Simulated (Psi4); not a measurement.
# SiPH5O2 (SMILES O[SiH2]OP) at HF/STO-3G

What is the vertical singlet–triplet gap of SiPH5O2 at HF/STO-3G? 

The results are computed with Psi4 1.11.

### 1 The structure to begin with

SiPH5O2 has 9 atoms, charge 0, and is taken as a singlet. SMILES: `O[SiH2]OP`. The coordinates come from a PBE0-D4/def2-TZVP relaxation. This is one conformer, not always the lowest.

Bond lengths: O1–Si2 1.637 Å, Si2–O3 1.648 Å, O3–P4 1.646 Å, O1–H5 0.958 Å, Si2–H6 1.486 Å, Si2–H7 1.473 Å, P4–H8 1.424 Å, P4–H9 1.424 Å. Some angles: O1–Si2–O3 112.6°, Si2–O3–P4 125.8°, O1–Si2–H6 109.8°, O1–Si2–H7 106.9°, O3–Si2–H6 108.4°, O3–Si2–H7 105.8°, Si2–O1–H5 118.2°, O3–P4–H8 98.7°, O3–P4–H9 98.7°, H6–Si2–H7 113.3°.

### 2 The energy at HF/STO-3G

input.in reads:

```
memory 2.2 GB

molecule system {
  O
  Si 1 1.637187
  O 2 1.647601 1 112.63239
  P 3 1.646087 2 125.81202 1 -64.77696
  H 1 0.958039 2 118.15097 3 82.24499
  H 2 1.486075 1 109.79207 5 -38.67617
  H 2 1.473489 6 113.28507 3 -117.13562
  H 4 1.423741 3 98.68026 2 -134.00822
  H 4 1.423658 8 92.17492 3 99.1196
  symmetry c1
}

set globals {
  basis STO-3G
  puream true
  e_convergence 1e-09
  d_convergence 1e-08
  scf_type pk
}

result, w = energy('scf', return_wfn=True)
oeprop(w, 'WIBERG_LOWDIN_INDICES', 'DIPOLE', 'MAYER_INDICES', title='SCF')
```

The run is started by

```console
$ psi4 input.in input.out -n 1
```

input.out:

```text
[...]
  Running in c1 symmetry.
[...]
  Nuclear repulsion =  233.152825446956570
[...]
  Multiplicity = 1
[...]
  Nalpha       = 25
  Nbeta        = 25
[...]
    Number of basis functions: 33
[...]
   @RHF iter   1:  -773.04210524316886   -2.83598e+00   9.89027e-03 DIIS/ADIIS
[...]
   @RHF iter  10:  -773.12865212925237   -4.66116e-12   9.91964e-09 DIIS
[...]
    Orbital Energies [Eh]
    ---------------------
    Doubly Occupied:
       1A    -78.971263     2A    -68.041748     3A    -20.175119
       4A    -20.134676     5A     -7.281174     6A     -6.018215
       7A     -5.105546     8A     -5.104610     9A     -5.102182
      10A     -4.044315    11A     -4.044025    12A     -4.043178
      13A     -1.253384    14A     -1.224694    15A     -0.779559
      16A     -0.664982    17A     -0.556906    18A     -0.500239
      19A     -0.489622    20A     -0.463447    21A     -0.410109
      22A     -0.385675    23A     -0.358993    24A     -0.322941
      25A     -0.259869
[...]
  @RHF Final Energy:  -773.12865212925237
   => Energetics <=
    Nuclear Repulsion Energy =            233.1528254469565695
    One-Electron Energy =               -1541.0900183519247548
    Two-Electron Energy =                 534.8085407757158691
    Total Energy =                       -773.1286521292523730
[...]
 Multipole Moments:
 ------------------------------------------------------------------------------------
     Multipole            Electronic (a.u.)      Nuclear  (a.u.)        Total (a.u.)
 ------------------------------------------------------------------------------------
 L = 1.  Multiply by 2.5417464519 to convert [e a0] to [Debye]
 Dipole X            :         -0.9681164            0.3777569           -0.5903595
 Dipole Y            :         -1.5157714            1.5743996            0.0586282
 Dipole Z            :         -0.2510019            0.3051237            0.0541218
 Magnitude           :                                                    0.5957271
[...]
```

It took 1.4 s on 1 thread of Intel Xeon 6975P-C (Granite Rapids), shared host; peak memory 0.18 GiB.

### 3 The triplet: energy and gradient at UHF/STO-3G

input.inp reads:

```
memory 2200 mb

molecule system {
  0 3
  O     -0.58184667     2.16241360    -3.10463105
  Si     1.54522905     1.06202608    -1.14592992
  O      0.57145318    -1.47039590     0.38134673
  P     -1.78049995    -1.57773234     2.41431410
  H     -1.88726948     3.22557352    -2.43888054
  H      2.21211340     3.03357735     0.73944983
  H      3.71236697     0.23338118    -2.68548980
  H     -0.57806722    -3.00636529     4.35128337
  H     -3.04623851    -3.74978355     1.45622295
  units au
  symmetry c1
  no_reorient
  no_com
}

set globals {
  basis         STO-3G
  reference     uhf
  puream        true
  e_convergence 1e-09
  d_convergence 1e-08
  scf_type      pk
  maxiter       100
}

E, wfn = gradient("scf", return_wfn=True)
print_variables()
```

The run is started by

```console
$ psi4 -n 1 input.inp input.out
```

input.out (excerpt; [...] marks lines left out):

```text
[...]
  Running in c1 symmetry.
[...]
  Nuclear repulsion =  233.152845786720434
[...]
  Multiplicity = 3
[...]
  Nalpha       = 26
  Nbeta        = 24
[...]
    Number of basis functions: 33
[...]
   @UHF iter   1:  -772.69823020178319   -2.49211e+00   1.17916e-02 DIIS/ADIIS
[...]
   @UHF iter  22:  -772.85860186213404   -4.54747e-13   2.56526e-09 DIIS
[...]
   @S^2 Observed:                2.008045550E+00
[...]
  @UHF Final Energy:  -772.85860186213404
   => Energetics <=
    Nuclear Repulsion Energy =            233.1528457867204338
    One-Electron Energy =               -1541.4018476645703686
    Two-Electron Energy =                 535.3904000157158407
    Total Energy =                       -772.8586018621340372
  UHF NO Occupations:
  HONO-2 :   24  A 1.9982635
  HONO-1 :   25  A 1.0000000
[...]
 Multipole Moments:
 ------------------------------------------------------------------------------------
     Multipole            Electronic (a.u.)      Nuclear  (a.u.)        Total (a.u.)
 ------------------------------------------------------------------------------------
 L = 1.  Multiply by 2.5417464519 to convert [e a0] to [Debye]
 Dipole X            :          4.7615433           -4.7445353            0.0170080
 Dipole Y            :          3.7687911           -3.5250952            0.2436959
 Dipole Z            :          0.5443209           -0.1919961            0.3523247
 Magnitude           :                                                    0.4287303
[...]
  -Total Gradient:
     Atom            X                  Y                   Z
    ------   -----------------  -----------------  -----------------
       1       -0.007133091589     0.011561946775     0.038420663897
       2       -0.063469971932    -0.049333919022     0.016752137872
       3       -0.160115689387     0.030952335179     0.128390385847
       4        0.206912914842     0.066107395377    -0.193576223838
       5        0.014029913695    -0.013673574192    -0.020861653725
       6        0.002047191836     0.019154632328     0.022288650063
       7        0.016529745248    -0.016783390220    -0.011646317899
       8        0.002784994174    -0.021281893650     0.018699010258
       9       -0.011586006893    -0.026703532568     0.001533347531
[...]
```

Run time: 1.5 s. Hardware: 1 thread of Intel Xeon 6975P-C (Granite Rapids), shared host; peak memory 0.18 GiB.

### 4 Results

Level: HF/STO-3G.

| quantity | value |
| --- | --- |
| singlet: total energy | -773.12865 Eh |
| singlet: dipole moment | 1.51 D |
| singlet: HOMO energy | -7.07 eV |
| singlet: LUMO energy | 11.54 eV |
| singlet: HOMO–LUMO gap | 18.61 eV |
| triplet: total energy | -772.85860 Eh |
| triplet: dipole moment | 1.09 D |
| triplet: HOMO energy (highest over α and β) | 0.59 eV |
| triplet: LUMO energy (lowest over α and β) | 4.75 eV |
| triplet: ⟨S²⟩ | 2.008 |
| triplet: largest force on an atom | 14.962 eV/Å |
| vertical energy of the triplet above the singlet | 7.348 eV |

In words: At this shape the triplet lies 7.35 eV (169 kcal/mol) above the singlet. In a minimal basis such a difference can be off by several eV, whatever the method.
